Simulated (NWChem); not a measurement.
# Atomisation of oxalic acid (C$_{2}$H$_{2}$O$_{4}$)

```
C
O 1 1.2113
O 1 1.3453 2 125.34
H 3 0.9824 1 105.65 2 0.01
C 1 1.5453 2 124.70 3 179.90
O 5 1.2113 1 124.70 2 -178.75
O 5 1.3453 6 125.34 1 -179.90
H 7 0.9824 5 105.65 6 0.01
```
Charge 0, spin multiplicity 1.

All runs are NWChem calculations. The geometry was optimised at PBE/def2-SVP, a minimum by its harmonic frequencies. It is one conformer; others weren't searched.

Basis set: def2-TZVP. The atomisation energy is electronic alone: no zero-point, thermal, spin-orbit or counterpoise terms. No value is extrapolated to the basis-set limit. Free atoms are single determinants with multiplicities O 3, C 3, H 2.

No SCF solution was tested for a lower state. Open-shell Hartree-Fock references start from PBE0 orbitals.

### Question
Order these methods by the atomisation energy they give, lowest first: BLYP, HF, M06-2X, PBE, LDA (SVWN5).

### Answer
HF (551.9 kcal/mol), M06-2X (878.9 kcal/mol), BLYP (885.5 kcal/mol), PBE (924.5 kcal/mol), LDA (SVWN5) (1068.4 kcal/mol)
